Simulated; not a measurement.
# MoS: magnetic order and moments

The task, for MoS: find which magnetic order is lowest.

Computed with an electronic-structure code (DFT PBE+U, scalar-relativistic, plane waves, PAW, unless a step's input says otherwise).

## Step 1: The system as given

The structure is cubic, space group Fm-3m (No. 225). The conventional cell has a = 5.475 Å, b = 5.475 Å, c = 5.475 Å, α = 90.00°, β = 90.00°, γ = 90.00°. Mo (site symmetry m-3m) has 6 S at 2.74 Å in its first shell of neighbours. S (site symmetry m-3m) is surrounded by 6 Mo at 2.74 Å.

As a file:

```
Mo S
1.0
     0.00000    2.73732    2.73732
     2.73732    0.00000    2.73732
     2.73732    2.73732    0.00000
Mo S
1 1
Direct
  0.00000 0.00000 0.00000
  0.50000 0.50000 0.50000
```

It is the result of an earlier relaxation at this level (volume 20.51 Å³/atom; gap on the mesh: none (metal), site moments up to 3.2 μB).

This is a hypothetical structure, made by putting the elements on a prototype's sites.

## Step 2: Relaxation, start: no spin polarisation

File input.yaml:

```yaml
crystal:
  lattice:
    - [0.0, 2.7373208141, 2.7373208141]
    - [2.7373208141, 0.0, 2.7373208141]
    - [2.7373208141, 2.7373208141, 0.0]
  atoms:
    - { symbol: Mo, position: [0.0, 0.0, 0.0] }
    - { symbol: S, position: [0.5, 0.5, 0.5] }
basis:
  ecutwfc: 420
kpoints:
  mp_grid: { grid: [14, 14, 14] }
hamiltonian:
  xc: pbe
  hubbard: { sites: [{ species: Mo, l: d, u_eff: 4.38 }] }
scf:
  occupations: { method: gaussian, width: 0.1 }
output:
  forces: true
  stress: true
  eigenvalues: true
relax:
  adjacent_minimum: "off"
  f_tol: 0.01
  max_steps: 60
  cell: { stress_tol: 0.05 }
```

Started as:

```
> dft run input.yaml --threads 1 --pin off --max-ram 2560MiB --backend cpu --events-out ev --progress --plain --runs-dir out
```

The log of the run:

```text
Warning: RAYON_NUM_THREADS=1 ignored (pool sized by the plan → 1); use --threads N
Mo: projections on atomic orbitals take those of the free atom [Ar 3d10] 4s2 4p6 4d5 5s1, of charge +0.00 (hamiltonian.pseudopotentials.projection_atoms); the dataset's partial waves leave at most 6.0e-6 of an orbital's norm unspanned inside its sphere
S: projections on atomic orbitals take those of the free atom [Ne] 3s2 3p4, of charge +0.00 (hamiltonian.pseudopotentials.projection_atoms); the dataset's partial waves leave at most 1.6e-7 of an orbital's norm unspanned inside its sphere
Engine: dft, x86_64-unknown-linux-gnu
Pseudopotentials: kind: paw
Pseudopotential: Mo, paw, valence charge 14, recommended cutoff 420 eV (normal), Mo.paw
Pseudopotential: S, paw, valence charge 6, recommended cutoff 420 eV (normal), S.paw
Functional definition: PBE
  parameter kappa = 0.804
  parameter beta = 0.06672455060314922
  exchange = pbe_x(kappa = kappa, mu = beta*pi^2/3)
  correlation = pbe_c(beta = beta)
Crystal: 2 atoms, lattice volume = 41.021 Å³
Basis set: ecut = 420 eV, 821 PW (Γ), exchange–correlation on 54×54×54 points (8 copies of the dense FFT grid, shifted against one another)
Bands: 14, of which v1, the nominal top of the filled ones, is band 10 counted from 1 (9 counted from 0)
Symmetry: 48 space group operations
Space group: Fm-3m (ITA 225), of the structure as read, at distance tolerance 3.4e-5 Å
k-points: 104 of 2744
Non-local potential: Mo, projectors of the file, l = 0: 3, l = 1: 2, l = 2: 2, l = 3: 1
Non-local potential: S, projectors of the file, l = 0: 2, l = 1: 2, l = 2: 2
PAW form: soft (Blöchl's): semilocal exchange-correlation on the pseudo side does not see the compensation charge
PAW one-centre angular grid: Mo, 590 points (default); XC on 64 Gauss nodes
PAW one-centre angular grid: S, 110 points (default); XC on 64 Gauss nodes
Initial density: superposition of atomic densities (chi_scale 0.1, normalization cell, long waves kept (reshape's long-wave potential 0.00 eV rms))
Initial wavefunctions: pseudopotential atomic-orbital guess
Functional: x = pbe(κ = 0.804, μ = 0.2195149727645171), c = pbe(β = 0.06672455060314922)
SCF iter   1: F=—  HF=-5851.493035 eV  |F-HF|=—  |Δ(HF+E_count)|=         —  Δρ=4.99e-2  dr2=1.78e0  ethr=3.10e-3  ⟨swp⟩=5.0  Hψ=7997  notcnv=0
preconditioner: auto → Kerker (q_TF=auto, 2.420 Å⁻¹)  [metal: Δε(μ)=0.018 eV  Ē_g=7.019 eV  σ=0.100 eV  W_gap=0.10  n_scr=14 (ndim 8)  ℏωp=20.1 eV  f_vac=0.000  D(μ)=4.06/eV (n_scr^D=58)]
SCF iter   2: F=—  HF=-5851.268137 eV  |F-HF|=—  |Δ(HF+E_count)|=   2.25e-1  Δρ=2.72e-2  dr2=1.60e-1  ethr=3.10e-3  ⟨swp⟩=2.3  Hψ=3067  notcnv=0
SCF iter   3: F=—  HF=-5851.543930 eV  |F-HF|=—  |Δ(HF+E_count)|=   2.76e-1  Δρ=2.35e-2  dr2=6.36e-2  ethr=8.01e-4  ⟨swp⟩=2.0  Hψ=2095  notcnv=0
SCF iter   4: F=—  HF=-5851.770760 eV  |F-HF|=—  |Δ(HF+E_count)|=   2.27e-1  Δρ=1.21e-2  dr2=2.38e-2  ethr=3.18e-4  ⟨swp⟩=1.1  Hψ=2197  notcnv=0
SCF iter   5: F=—  HF=-5851.807961 eV  |F-HF|=—  |Δ(HF+E_count)|=   3.72e-2  Δρ=1.11e-3  dr2=4.15e-4  ethr=1.19e-4  ⟨swp⟩=2.0  Hψ=2116  notcnv=0
SCF iter   6: F=—  HF=-5851.808169 eV  |F-HF|=—  |Δ(HF+E_count)|=   2.08e-4  Δρ=3.03e-4  dr2=4.39e-5  ethr=2.08e-6  ⟨swp⟩=2.6  Hψ=2920  notcnv=0
SCF iter   7: F=—  HF=-5851.808175 eV  |F-HF|=—  |Δ(HF+E_count)|=   5.61e-6  Δρ=7.57e-5  dr2=2.84e-6  ethr=2.19e-7  ⟨swp⟩=1.3  Hψ=1593  notcnv=0
SCF iter   8: F=—  HF=-5851.808177 eV  |F-HF|=—  |Δ(HF+E_count)|=   1.61e-6  Δρ=2.88e-5  dr2=1.31e-7  ethr=1.42e-8  ⟨swp⟩=2.1  Hψ=1964  notcnv=0
SCF iter   9: F=-5851.808177 eV  HF=-5851.808177 eV  |F-HF|=1.29e-8  |Δ(HF+E_count)|=   4.45e-7  Δρ=5.71e-6  dr2=6.43e-9  ethr=5.00e-10  ⟨swp⟩=4.3  Hψ=4936  notcnv=0
SCF 1 converged in 9 iterations: F = -5851.808177 eV  dr2 = 6.43e-9
relax step   1: F+E_penalty+E_count = -5851.80817696 eV  Δ(F+E_penalty+E_count) = +0.000e0 eV  max|allowed force component| = 4.043e-30 eV/Å  Δτ_max = 0.0000 Å  P = -18.529 GPa  Ω = 41.021 Å³  (9 SCF iters, dr2 threshold 1.00e-7 eV, accepted)
Crystal: 2 atoms, lattice volume = 35.309 Å³
Basis set: ecut = 420 eV, 701 PW (Γ), exchange–correlation on 54×54×54 points (8 copies of the dense FFT grid, shifted against one another)
Initial density: handed on by an earlier stage of this run
Initial wavefunctions: those handed on with the density
iter 1 solved again at ethr=6.17e-5 eV; its pass at ethr=3.10e-3 eV (dr2=1.23e-2 eV) is discarded
SCF iter   1: F=—  HF=-5852.337772 eV  |F-HF|=—  |Δ(HF+E_count)|=         —  Δρ=6.97e-3  dr2=1.29e-2  ethr=6.17e-5  ⟨swp⟩=1.9  Hψ=9860  notcnv=0
preconditioner: auto → Kerker (q_TF=auto, 2.482 Å⁻¹)  [metal: Δε(μ)=0.013 eV  Ē_g=7.802 eV  σ=0.100 eV  W_gap=0.07  n_scr=14 (ndim 8)  ℏωp=21.6 eV  f_vac=0.000  D(μ)=3.76/eV (n_scr^D=58)]
SCF iter   2: F=—  HF=-5852.345780 eV  |F-HF|=—  |Δ(HF+E_count)|=   8.01e-3  Δρ=3.42e-3  dr2=8.38e-4  ethr=6.17e-5  ⟨swp⟩=2.2  Hψ=1797  notcnv=0
SCF iter   3: F=—  HF=-5852.352043 eV  |F-HF|=—  |Δ(HF+E_count)|=   6.26e-3  Δρ=1.28e-3  dr2=2.54e-4  ethr=4.19e-6  ⟨swp⟩=2.8  Hψ=2516  notcnv=0
SCF iter   4: F=—  HF=-5852.352742 eV  |F-HF|=—  |Δ(HF+E_count)|=   6.98e-4  Δρ=2.97e-4  dr2=1.00e-5  ethr=1.27e-6  ⟨swp⟩=2.0  Hψ=2061  notcnv=0
SCF iter   5: F=—  HF=-5852.352754 eV  |F-HF|=—  |Δ(HF+E_count)|=   1.26e-5  Δρ=4.61e-5  dr2=3.58e-7  ethr=5.00e-8  ⟨swp⟩=2.0  Hψ=2073  notcnv=0
SCF iter   6: F=-5852.352754 eV  HF=-5852.352754 eV  |F-HF|=1.51e-8  |Δ(HF+E_count)|=   1.87e-7  Δρ=9.38e-6  dr2=3.87e-8  ethr=1.00e-9  ⟨swp⟩=5.0  Hψ=6008  notcnv=0
SCF 2 converged in 6 iterations: F = -5852.352754 eV  dr2 = 3.87e-8
relax step   2: F+E_penalty+E_count = -5852.35275432 eV  Δ(F+E_penalty+E_count) = -5.446e-1 eV  max|allowed force component| = 8.382e-31 eV/Å  Δτ_max = 0.0000 Å  P = -10.585 GPa  Ω = 35.309 Å³  energy of the carried Pulay correction = +6.708e-4 eV  (6 SCF iters, dr2 threshold 2.00e-7 eV, accepted)
Crystal: 2 atoms, lattice volume = 30.154 Å³
Basis set: ecut = 420 eV, 609 PW (Γ), exchange–correlation on 54×54×54 points (8 copies of the dense FFT grid, shifted against one another)
iter 1 solved again at ethr=8.21e-5 eV; its pass at ethr=3.10e-3 eV (dr2=1.64e-2 eV) is discarded
SCF iter   1: F=—  HF=-5852.416666 eV  |F-HF|=—  |Δ(HF+E_count)|=         —  Δρ=9.29e-3  dr2=1.70e-2  ethr=8.21e-5  ⟨swp⟩=1.0  Hψ=9627  notcnv=0
preconditioner: auto → Kerker (q_TF=auto, 2.548 Å⁻¹)  [metal: Δε(μ)=0.013 eV  Ē_g=8.753 eV  σ=0.100 eV  W_gap=0.07  n_scr=14 (ndim 8)  ℏωp=23.4 eV  f_vac=0.000  D(μ)=2.66/eV (n_scr^D=26)]
SCF iter   2: F=—  HF=-5852.437627 eV  |F-HF|=—  |Δ(HF+E_count)|=   2.10e-2  Δρ=5.98e-3  dr2=2.23e-3  ethr=8.21e-5  ⟨swp⟩=2.1  Hψ=1875  notcnv=0
SCF iter   3: F=—  HF=-5852.458725 eV  |F-HF|=—  |Δ(HF+E_count)|=   2.11e-2  Δρ=3.87e-3  dr2=1.30e-3  ethr=1.11e-5  ⟨swp⟩=2.1  Hψ=2094  notcnv=0
SCF iter   4: F=—  HF=-5852.464542 eV  |F-HF|=—  |Δ(HF+E_count)|=   5.82e-3  Δρ=1.45e-3  dr2=2.95e-4  ethr=6.51e-6  ⟨swp⟩=2.0  Hψ=2080  notcnv=0
SCF iter   5: F=—  HF=-5852.464773 eV  |F-HF|=—  |Δ(HF+E_count)|=   2.31e-4  Δρ=1.55e-4  dr2=4.67e-6  ethr=1.48e-6  ⟨swp⟩=2.2  Hψ=2278  notcnv=0
SCF iter   6: F=—  HF=-5852.464775 eV  |F-HF|=—  |Δ(HF+E_count)|=   2.10e-6  Δρ=3.04e-5  dr2=2.29e-7  ethr=2.33e-8  ⟨swp⟩=2.5  Hψ=2467  notcnv=0
SCF iter   7: F=-5852.464775 eV  HF=-5852.464775 eV  |F-HF|=2.76e-9  |Δ(HF+E_count)|=   6.76e-8  Δρ=6.24e-6  dr2=9.21e-9  ethr=1.00e-9  ⟨swp⟩=4.7  Hψ=5582  notcnv=0
SCF 3 converged in 7 iterations: F = -5852.464775 eV  dr2 = 9.21e-9
relax step   3: F+E_penalty+E_count = -5852.46477515 eV  Δ(F+E_penalty+E_count) = -1.120e-1 eV  max|allowed force component| = 1.528e-30 eV/Å  Δτ_max = 0.0000 Å  P = +5.869 GPa  Ω = 30.154 Å³  energy of the carried Pulay correction = +1.369e-3 eV  (7 SCF iters, dr2 threshold 2.00e-7 eV, accepted)
Crystal: 2 atoms, lattice volume = 31.811 Å³
iter 1 solved again at ethr=1.43e-5 eV; its pass at ethr=3.10e-3 eV (dr2=2.87e-3 eV) is discarded
SCF iter   1: F=—  HF=-5852.480277 eV  |F-HF|=—  |Δ(HF+E_count)|=         —  Δρ=3.64e-3  dr2=3.28e-3  ethr=1.43e-5  ⟨swp⟩=1.0  Hψ=9387  notcnv=0
preconditioner: auto → Kerker (q_TF=auto, 2.525 Å⁻¹)  [metal: Δε(μ)=0.003 eV  Ē_g=8.283 eV  σ=0.100 eV  W_gap=0.02  n_scr=14 (ndim 8)  ℏωp=22.8 eV  f_vac=0.000  D(μ)=2.84/eV (n_scr^D=26)]
SCF iter   2: F=—  HF=-5852.482767 eV  |F-HF|=—  |Δ(HF+E_count)|=   2.49e-3  Δρ=2.55e-3  dr2=5.36e-4  ethr=1.43e-5  ⟨swp⟩=2.2  Hψ=1895  notcnv=0
SCF iter   3: F=—  HF=-5852.485881 eV  |F-HF|=—  |Δ(HF+E_count)|=   3.11e-3  Δρ=1.83e-3  dr2=3.25e-4  ethr=2.68e-6  ⟨swp⟩=2.4  Hψ=1954  notcnv=0
SCF iter   4: F=—  HF=-5852.487258 eV  |F-HF|=—  |Δ(HF+E_count)|=   1.38e-3  Δρ=4.20e-4  dr2=2.62e-5  ethr=1.62e-6  ⟨swp⟩=2.0  Hψ=2069  notcnv=0
SCF iter   5: F=—  HF=-5852.487269 eV  |F-HF|=—  |Δ(HF+E_count)|=   1.09e-5  Δρ=6.66e-5  dr2=7.41e-7  ethr=1.31e-7  ⟨swp⟩=2.6  Hψ=2497  notcnv=0
SCF iter   6: F=-5852.487269 eV  HF=-5852.487269 eV  |F-HF|=8.44e-10  |Δ(HF+E_count)|=   2.44e-7  Δρ=1.04e-5  dr2=3.01e-8  ethr=1.00e-9  ⟨swp⟩=5.2  Hψ=6380  notcnv=0
SCF 4 converged in 6 iterations: F = -5852.487269 eV  dr2 = 3.01e-8
relax step   4: F+E_penalty+E_count = -5852.48726876 eV  Δ(F+E_penalty+E_count) = -2.249e-2 eV  max|allowed force component| = 1.939e-30 eV/Å  Δτ_max = 0.0000 Å  P = -1.071 GPa  Ω = 31.811 Å³  energy of the carried Pulay correction = +1.134e-3 eV  (6 SCF iters, dr2 threshold 2.00e-7 eV, accepted)
Crystal: 2 atoms, lattice volume = 31.523 Å³
iter 1 solved again at ethr=3.76e-7 eV; its pass at ethr=3.10e-3 eV (dr2=7.52e-5 eV) is discarded
SCF iter   1: F=—  HF=-5852.488100 eV  |F-HF|=—  |Δ(HF+E_count)|=         —  Δρ=5.93e-4  dr2=7.59e-5  ethr=3.76e-7  ⟨swp⟩=2.0  Hψ=9075  notcnv=0
preconditioner: auto → Kerker (q_TF=auto, 2.529 Å⁻¹)  [metal: Δε(μ)=0.007 eV  Ē_g=8.390 eV  σ=0.100 eV  W_gap=0.04  n_scr=14 (ndim 8)  ℏωp=22.9 eV  f_vac=0.000  D(μ)=2.80/eV (n_scr^D=26)]
SCF iter   2: F=—  HF=-5852.488179 eV  |F-HF|=—  |Δ(HF+E_count)|=   7.88e-5  Δρ=4.09e-4  dr2=1.24e-5  ethr=3.76e-7  ⟨swp⟩=2.1  Hψ=1882  notcnv=0
SCF iter   3: F=—  HF=-5852.488263 eV  |F-HF|=—  |Δ(HF+E_count)|=   8.45e-5  Δρ=2.76e-4  dr2=7.19e-6  ethr=6.19e-8  ⟨swp⟩=2.4  Hψ=2088  notcnv=0
SCF iter   4: F=—  HF=-5852.488293 eV  |F-HF|=—  |Δ(HF+E_count)|=   3.03e-5  Δρ=7.68e-5  dr2=7.74e-7  ethr=3.59e-8  ⟨swp⟩=2.0  Hψ=2047  notcnv=0
SCF iter   5: F=-5852.488294 eV  HF=-5852.488294 eV  |F-HF|=1.70e-9  |Δ(HF+E_count)|=   5.63e-7  Δρ=9.40e-6  dr2=1.86e-8  ethr=1.00e-9  ⟨swp⟩=5.2  Hψ=6770  notcnv=0
SCF 5 converged in 5 iterations: F = -5852.488294 eV  dr2 = 1.86e-8
relax step   5: F+E_penalty+E_count = -5852.48829389 eV  Δ(F+E_penalty+E_count) = -1.025e-3 eV  max|allowed force component| = 2.120e-30 eV/Å  Δτ_max = 0.0000 Å  P = -0.015 GPa  Ω = 31.523 Å³  energy of the carried Pulay correction = +1.174e-3 eV  (5 SCF iters, dr2 threshold 2.00e-7 eV, accepted)
Basis set: ecut = 420 eV, 609 PW (Γ), exchange–correlation on 48×48×48 points (8 copies of the dense FFT grid, shifted against one another)
Initial wavefunctions: pseudopotential atomic-orbital guess (no wavefunctions were taken with the density)
iter 1 solved again at ethr=4.40e-8 eV; its pass at ethr=3.10e-3 eV (dr2=8.80e-6 eV) is discarded
SCF iter   1: F=—  HF=-5852.487196 eV  |F-HF|=—  |Δ(HF+E_count)|=         —  Δρ=3.43e-4  dr2=4.33e-6  ethr=4.40e-8  ⟨swp⟩=3.2  Hψ=12420  notcnv=0
preconditioner: auto → Kerker (q_TF=auto, 2.529 Å⁻¹)  [metal: Δε(μ)=0.010 eV  Ē_g=8.383 eV  σ=0.100 eV  W_gap=0.06  n_scr=14 (ndim 8)  ℏωp=22.9 eV  f_vac=0.000  D(μ)=2.80/eV (n_scr^D=26)]
SCF iter   2: F=—  HF=-5852.487200 eV  |F-HF|=—  |Δ(HF+E_count)|=   3.63e-6  Δρ=1.81e-4  dr2=1.16e-6  ethr=2.16e-8  ⟨swp⟩=1.0  Hψ=1460  notcnv=0
SCF iter   3: F=—  HF=-5852.487200 eV  |F-HF|=—  |Δ(HF+E_count)|=   3.98e-7  Δρ=7.37e-6  dr2=1.28e-8  ethr=5.82e-9  ⟨swp⟩=2.8  Hψ=2510  notcnv=0
SCF iter   4: F=—  HF=-5852.487200 eV  |F-HF|=—  |Δ(HF+E_count)|=   4.03e-9  Δρ=3.19e-6  dr2=1.29e-9  ethr=6.42e-11  ⟨swp⟩=2.3  Hψ=1954  notcnv=0
SCF iter   5: F=—  HF=-5852.487200 eV  |F-HF|=—  |Δ(HF+E_count)|=   1.25e-9  Δρ=1.46e-6  dr2=2.79e-10  ethr=6.43e-12  ⟨swp⟩=1.1  Hψ=1520  notcnv=0
SCF iter   6: F=-5852.487200 eV  HF=-5852.487200 eV  |F-HF|=8.19e-12  |Δ(HF+E_count)|=  3.67e-10  Δρ=2.99e-7  dr2=1.38e-11  ethr=1.00e-12  ⟨swp⟩=4.0  Hψ=6792  notcnv=0
SCF 6 converged in 6 iterations: F = -5852.487200 eV  dr2 = 1.38e-11
relax step   6: F+E_penalty+E_count = -5852.48720025 eV  Δ(F+E_penalty+E_count) = +1.094e-3 eV  max|allowed force component| = 1.183e-30 eV/Å  Δτ_max = 0.0000 Å  P = -0.024 GPa  Ω = 31.523 Å³  stress off target by 2.38e-2 GPa  SCF on the basis re-selected at this cell (its energy is not comparable with the rows above)  (6 SCF iters)
basis re-selected at this cell: Δ(F+E_penalty+E_count) = +1.094e-3 eV, ΔP = -0.009 GPa vs the last step (what re-selecting the basis moved, of the pressure what is left beyond the Pulay correction that the steps carried, after the strain that the cell walked since its last selection, with what the two solves' SCF thresholds leave and, on support functions, any second-order correction that the steps lacked; it is no measure of the basis error at this ecutwfc). The dense FFT grid was sized anew with the basis: this SCF ran on 24×24×24 points, the steps before it on 27×27×27, so part of this shift can come from that change (see relax.cell in the input reference). This SCF's stress stands 2.38e-2 GPa from its target on what of the cell is left free (relax.cell.stress_tol is 5.00e-2 GPa) and its largest allowed force component is 1.18e-30 eV/Å (relax.f_tol is 1.00e-2 eV/Å): within both
SCF converged after 6 iterations
Free energy (F): -5852.487200 eV
Harris-Foulkes:  -5852.487200 eV  (|F-HF|=8.19e-12)
Internal energy: -5852.473181 eV  (E = F + TS)
E sigma→0 (E₀):  -5852.480190 eV
Entropy (-TS):   -0.014020 eV (-7.010 meV/atom)
Fermi energy:    15.646091 eV
--- Per-component energies (eV) ---
  E_band       = -87.006173
  E_kinetic    = 552.322930
  E_local      = -1075.523676  (includes V_loc(G=0)·N_el)
  E_nonlocal   = 173.565674
  E_hartree    = 365.808766
  E_xc         = -280.778422
  E_vxc        = -316.818597  (∫ρ·V_xc dr)
  E_hubbard    = 4.789227  (on-site DFT+U / exact-exchange correction)
  E_vhub       = -2.202727  (the Hubbard potential's part of the band-sum identity)
  E_paw        = -3802.551937  (= ΣΔE_a)
  E_vpaw       = -149.967316  (= ΣTr[D̂ρ^β])
  E_aug_tail   = 0.000052  (compensation charges beyond the density's cutoff)
  E_ewald      = -1790.105795
  E_smearing   = -0.014020  (= −TS)
  E_closure    = 0.000000  (closes the sum)
  Σ components = -5852.487200   (vs F -5852.487200, Δ=0.00e0)
--- Forces (eV/Å), atoms counted from 1 ---
  atom   1  Mo    -0.00000000     0.00000000     0.00000000
  atom   2  S      0.00000000    -0.00000000    -0.00000000
  max |Σ_I F_I| component: 2.63e-31 eV/Å
--- Stress (GPa, compression-positive) ---
       -0.023827      -0.000000      -0.000000
       -0.000000      -0.023827       0.000000
       -0.000000       0.000000      -0.023827
  P = ⅓ Tr σ = -0.0238 GPa (-0.238 kbar)
--- Band table (eV; the first three rows and the last of 104) ---
  k-point 0: bands = ["-45.3759", "-19.4473", "-19.4473", "-19.4473", "-0.0608", "13.0525", "13.0525", "13.0525", "13.0973", "13.0973", "13.0973", "14.9309", "14.9309", "19.2445"]
  k-point 1: bands = ["-45.3752", "-19.4565", "-19.4483", "-19.4483", "0.0088", "12.2342", "12.5656", "12.5656", "13.3195", "13.3195", "13.6557", "15.3813", "15.3813", "19.5615"]
  k-point 2: bands = ["-45.3734", "-19.4822", "-19.4510", "-19.4510", "0.2107", "11.2112", "11.9058", "11.9058", "13.5797", "13.5797", "14.0477", "16.3261", "16.3261", "20.3337"]
  k-point 103: bands = ["-45.3574", "-19.5663", "-19.5461", "-19.5123", "1.5888", "9.6107", "9.8311", "10.0610", "14.4234", "15.2449", "15.9881", "17.1406", "17.7577", "23.1489"]
Occupation matrices written to <dir>
--- Relaxed structure (5 steps of the walk, 5 accepted, 1 SCFs on fresh bases) ---
  F+E_penalty+E_count = -5852.48720025 eV   max|allowed force component| = 1.183e-30 eV/Å   (the final SCF, on the basis selected at the relaxed cell)
  cell:  # Å, volume = 31.5225 Å³
    - [2.7578701239818733e-33, 2.507246646548971, 2.507246646548971]
    - [2.507246646548971, -1.337535270406439e-34, 2.507246646548971]
    - [2.507246646548971, 2.507246646548971, -7.643058049343372e-35]
  atoms:
    - { symbol: Mo, position: [1.135991942689506e-35, -4.397388165246854e-36, -1.6123756605917961e-35] }
    - { symbol: S, position: [0.5, 0.5, 0.5] }
```

Wall time 42 s (1 thread of Intel Xeon Platinum 8259CL at 2.50GHz (Skylake/Cascade Lake), shared host); peak memory 0.44 GiB.

The steps of the relaxation:

```
step  energy from step 1 (eV/cell)  largest force component (eV/Å)  pressure (GPa)  volume (Å³)
   1                        0.0000                          0.0000          -18.53        41.02
   2                       -0.5446                          0.0000          -10.58        35.31
   3                       -0.6566                          0.0000            5.87        30.15
   4                       -0.6791                          0.0000           -1.07        31.81
   5                       -0.6801                          0.0000           -0.01        31.52
   6                       -0.6790                          0.0000           -0.02        31.52
```

Step 1 is the start. Step 6 repeats the geometry before it on a plane-wave basis chosen anew for that cell, so its energy need not be comparable with the rows above.

Lengths and angles in the start's conventional setting:

|  | before | after | change |
| --- | --- | --- | --- |
| a (Å) | 5.475 | 5.014 | -8.4 % |
| b (Å) | 5.475 | 5.014 | -8.4 % |
| c (Å) | 5.475 | 5.014 | -8.4 % |
| volume (Å³/atom) | 20.51 | 15.76 | -23.2 % |
| shortest distance (Å) | 2.737 | 2.507 | -8.4 % |
| space group (0.01 Å) | Fm-3m | Fm-3m | same |

Forces and stress were held to the start's 48 operations: a distortion of lower symmetry was not tested.

Read-out: -2926.2401 eV/atom at zero smearing, volume 15.76 Å³/atom and no gap on the mesh. The log warns that the count of filled bands differs between k-points.

[end of part 1 of 3]
